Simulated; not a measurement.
**Exchange and kinetic functionals tested on atomic densities: Al²⁺, Rg, As, Os³⁺, N³⁺, Sb³⁺**

Aim: take each self-consistent density and evaluate many functionals on it, against the exact exchange and kinetic energies of the same orbitals. Every spin shell is full or empty, so the densities are truly spherical.

Method: non-relativistic Kohn-Sham, r2SCAN, spin-polarised, spherical densities, point nucleus; open shells are filled with parallel spins first. Code: a radial shooting solver on a logarithmic mesh, Libxc functionals.

## (1) Starting point

| Property | Result |
| --- | --- |
| species | Al²⁺ ([Ne] 3s1), Rg ([Rn] 5f14 6d10 7s1), As ([Ar] 3d10 4s2 4p3), Os³⁺ ([Xe] 4f14 5d5), N³⁺ ([He] 2s2), Sb³⁺ ([Kr] 4d10 5s2) |

In the logs a row gives level, spin channel, occupation and eigenvalue; Etot, Ekin, Encl (electron-nucleus), Eh (Hartree) and Exc are energies, all in hartree; err is the last residual, it the number of iterations.

## (2) Al²⁺, [Ne] 3s1

Settings of this run:

```text
Z 13
configuration [Ne] 3s1
relativity non-relativistic
functional r2scan,r2scan
spin polarised
nucleus point
```

Output:

```text
1s      1   1.0000         -56.55450535
2s      1   1.0000          -4.84325035
2p      1   3.0000          -3.38132081
3s      1   1.0000          -0.90591792
1s      2   1.0000         -56.54940128
2s      2   1.0000          -4.83814858
2p      2   3.0000          -3.37371719
3s      2   0.0000          -0.76172922
Etot -241.43678198531632
Ekin 241.0907410037705
Encl -568.4919814771877
Eh 104.04934671201904
Exc -18.084888223918206
err 6.104462326839985e-07
it 12
```

Highest occupied level: 3s up at -24.651 eV. Exact exchange of these orbitals: -17.6743 hartree.

From the orbitals of this run (lengths in bohr):

```tsv
level	occupation	energy (eV)	<r>	outermost maximum (interpolated)	90 % within	nodes
1s up	1	-1538.9	0.1205	0.0787	0.215	0
1s down	1	-1538.8	0.1205	0.0787	0.215	0
2s up	1	-131.79	0.6239	0.497	0.985	1
2s down	1	-131.65	0.6245	0.497	0.987	1
2p up	3	-92.010	0.6004	0.429	1.01	0
2p down	3	-91.804	0.5992	0.430	1.01	0
3s up	1	-24.651	2.206	1.92	3.27	2
```

The radial density on a logarithmic grid:

```tsv
r (bohr)	4πr²ρ (e/bohr)
0.00490	0.3722
0.00702	0.7237
0.0101	1.374
0.0143	2.488
0.0205	4.353
0.0294	7.108
0.0421	10.52
0.0604	13.57
0.0865	14.51
0.124	12.34
0.176	9.184
0.253	8.936
0.362	11.80
0.519	12.21
0.744	7.635
1.07	2.650
1.53	0.8259
2.17	0.5487
3.12	0.2080
4.47	0.02136
```

## (3) Rg, [Rn] 5f14 6d10 7s1

Settings of this run:

```text
Z 111
configuration [Rn] 5f14 6d10 7s1
relativity non-relativistic
functional r2scan,r2scan
spin polarised
nucleus point
```

Output:

```text
1s      1   1.0000       -5456.16109322
2s      1   1.0000        -984.59228513
2p      1   3.0000        -958.17067448
3s      1   1.0000        -264.78054141
3p      1   3.0000        -251.34512551
3d      1   5.0000        -226.25011553
4s      1   1.0000         -74.35032742
4p      1   3.0000         -67.72220647
4d      1   5.0000         -55.27924945
4f      1   7.0000         -37.80165735
5s      1   1.0000         -17.97491155
5p      1   3.0000         -15.06900897
5d      1   5.0000          -9.79664125
5f      1   7.0000          -3.09108748
6s      1   1.0000          -2.69446114
6p      1   3.0000          -1.75632214
6d      1   5.0000          -0.32920926
7s      1   1.0000          -0.15354890
1s      2   1.0000       -5456.16088012
2s      2   1.0000        -984.59247289
2p      2   3.0000        -958.17076395
3s      2   1.0000        -264.78052367
3p      2   3.0000        -251.34508200
3d      2   5.0000        -226.25015496
4s      2   1.0000         -74.35018940
4p      2   3.0000         -67.72208424
4d      2   5.0000         -55.27919445
4f      2   7.0000         -37.80162537
5s      2   1.0000         -17.97460988
5p      2   3.0000         -15.06867929
5d      2   5.0000          -9.79624304
5f      2   7.0000          -3.09060173
6s      2   1.0000          -2.69496521
6p      2   3.0000          -1.75665693
6d      2   5.0000          -0.32253079
7s      2   0.0000          -0.10630011
Etot -40082.11922431647
Ekin 40075.507568106514
Encl -95033.2735153141
Eh 15468.439489194996
Exc -592.792766303886
err 1.0595582820039613e-05
it 14
```

Highest occupied level: 7s up at -4.178 eV. Exact exchange of these orbitals: -586.990 hartree.

## (4) As, [Ar] 3d10 4s2 4p3

Settings of this run:

```text
Z 33
configuration [Ar] 3d10 4s2 4p3
relativity non-relativistic
functional r2scan,r2scan
spin polarised
nucleus point
```

Output:

```text
1s      1   1.0000        -425.21236394
2s      1   1.0000         -53.61954002
2p      1   3.0000         -47.87200484
3s      1   1.0000          -6.94345609
3p      1   3.0000          -4.97885988
3d      1   5.0000          -1.55691107
4s      1   1.0000          -0.57300186
4p      1   3.0000          -0.23308108
1s      2   1.0000        -425.20595030
2s      2   1.0000         -53.61911055
2p      2   3.0000         -47.86754737
3s      2   1.0000          -6.93832635
3p      2   3.0000          -4.97250496
3d      2   5.0000          -1.54634226
4s      2   1.0000          -0.45831841
4p      2   0.0000          -0.11198842
Etot -2235.8539242359166
Ekin 2234.4710933034057
Encl -5349.0773996421285
Eh 961.822723945963
Exc -83.07034184315685
err 1.1538640047999084e-06
it 11
```

The top filled level is 4p up, -6.342 eV. Exact exchange of these orbitals: -81.4371 hartree.

## (5) Os³⁺, [Xe] 4f14 5d5

Settings of this run:

```text
Z 76
configuration [Xe] 4f14 5d5
relativity non-relativistic
functional r2scan,r2scan
spin polarised
nucleus point
```

Output:

```text
1s      1   1.0000       -2481.10117719
2s      1   1.0000        -412.27848989
2p      1   3.0000        -395.51610786
3s      1   1.0000         -96.29215141
3p      1   3.0000         -88.48001585
3d      1   5.0000         -73.94512127
4s      1   1.0000         -20.86025809
4p      1   3.0000         -17.52351700
4d      1   5.0000         -11.43807233
4f      1   7.0000          -3.43918631
5s      1   1.0000          -3.95202651
5p      1   3.0000          -2.94461793
5d      1   5.0000          -1.38995503
1s      2   1.0000       -2481.10189839
2s      2   1.0000        -412.25750177
2p      2   3.0000        -395.50123125
3s      2   1.0000         -96.28971733
3p      2   3.0000         -88.47637232
3d      2   5.0000         -73.93381062
4s      2   1.0000         -20.84962338
4p      2   3.0000         -17.51145936
4d      2   5.0000         -11.42188740
4f      2   7.0000          -3.41372366
5s      2   1.0000          -3.81129200
5p      2   3.0000          -2.78590448
5d      2   0.0000          -1.19334317
Etot -16293.08291510597
Ekin 16289.044773554637
Encl -38719.287146913004
Eh 6457.578659547908
Exc -320.4192012955108
err 7.343966373994109e-07
it 12
```

The top filled level is 5d up, -37.823 eV. Exact exchange of these orbitals: -316.290 hartree.

## (6) N³⁺, [He] 2s2

Settings of this run:

```text
Z 7
configuration [He] 2s2
relativity non-relativistic
functional r2scan,r2scan
spin polarised
nucleus point
```

Output:

```text
1s      1   1.0000         -16.72929496
2s      1   1.0000          -2.51648562
1s      2   1.0000         -16.72929496
2s      2   1.0000          -2.51648562
Etot -51.1599516590649
Ekin 51.073501646311186
Encl -111.46167839152012
Eh 14.438038045491485
Exc -5.209812959347445
err 5.048844432457404e-07
it 10
```

The top filled level is 2s, -68.477 eV. Exact exchange of these orbitals: -5.13099 hartree.

## (7) Sb³⁺, [Kr] 4d10 5s2

Settings of this run:

```text
Z 51
configuration [Kr] 4d10 5s2
relativity non-relativistic
functional r2scan,r2scan
spin polarised
nucleus point
```

Output:

```text
1s      1   1.0000       -1075.01240004
2s      1   1.0000        -161.25863540
2p      1   3.0000        -151.03251327
3s      1   1.0000         -32.61031879
3p      1   3.0000         -28.34981158
3d      1   5.0000         -20.47704000
4s      1   1.0000          -6.28329400
4p      1   3.0000          -4.82944461
4d      1   5.0000          -2.39675620
5s      1   1.0000          -1.38130706
1s      2   1.0000       -1075.01240004
2s      2   1.0000        -161.25863540
2p      2   3.0000        -151.03251327
3s      2   1.0000         -32.61031879
3p      2   3.0000         -28.34981158
3d      2   5.0000         -20.47704000
4s      2   1.0000          -6.28329400
4p      2   3.0000          -4.82944461
4d      2   5.0000          -2.39675620
5s      2   1.0000          -1.38130706
Etot -6314.142674273366
Ekin 6311.812269166049
Encl -14952.340922107996
Eh 2491.8292160805922
Exc -165.44323741201146
err 2.2974901007294535e-06
it 11
```

The top filled level is 5s, -37.587 eV. Exact exchange of these orbitals: -162.982 hartree.

## (8) Summary of results

```tsv
error in magnitude (%)	Al²⁺	Rg	As	Os³⁺	N³⁺	Sb³⁺
exchange, LDA	-8.53	-3.31	-5.64	-3.85	-12.80	-4.84
exchange, PBE	-0.55	-0.36	-0.31	-0.30	-1.00	-0.43
exchange, revPBE	-0.04	-0.30	-0.11	-0.20	+0.22	-0.29
exchange, PW86	+0.60	-0.52	+0.20	-0.31	+0.68	-0.20
exchange, AM05	-7.33	-3.16	-5.15	-3.64	-10.10	-4.51
exchange, APBE	+0.65	+0.15	+0.56	+0.31	+0.56	+0.30
exchange, SCAN	+0.31	-0.06	+0.32	+0.11	-0.34	+0.16
exchange, TASK	-2.76	-1.62	-2.45	-1.82	-2.81	-2.23
exchange, MVS	-0.15	+0.01	+0.11	+0.13	-0.57	+0.08
kinetic, Thomas-Fermi	-7.67	-4.14	-6.07	-4.71	-10.50	-5.25
kinetic, TF + vW/9	-0.44	-0.62	-0.76	-0.71	-0.49	-0.66
kinetic, TF + vW/5	+5.34	+2.20	+3.49	+2.50	+7.52	+3.01
kinetic, LC94	+0.19	+0.05	+0.00	+0.00	-0.48	+0.08
kinetic, APBEK	+0.32	+0.06	+0.08	+0.03	-0.45	+0.14
kinetic, revAPBEK	+0.73	+0.17	+0.31	+0.17	+0.33	+0.31
kinetic, Thakkar	+0.05	-0.85	-0.48	-0.78	-0.28	-0.56
kinetic, PG1	+27.38	+10.95	+17.85	+12.66	+44.14	+14.99
kinetic, Ernzerhof	+0.34	-0.44	-0.40	-0.49	+1.50	-0.38
```

In words: Negative means that the magnitude is too small. For exchange the mean absolute error is least for MVS (0.18 %) and largest for LDA (6.49 %). Among the orbital-free kinetic functionals LC94 (0.13 %) does best and PG1 (21.33 %) worst. The functionals are evaluated on one density each, not self-consistently.

Run times: 6 timed runs behind this took 0.15 to 0.6 s of wall time each (median 0.3 s), on one thread (processor not recorded).
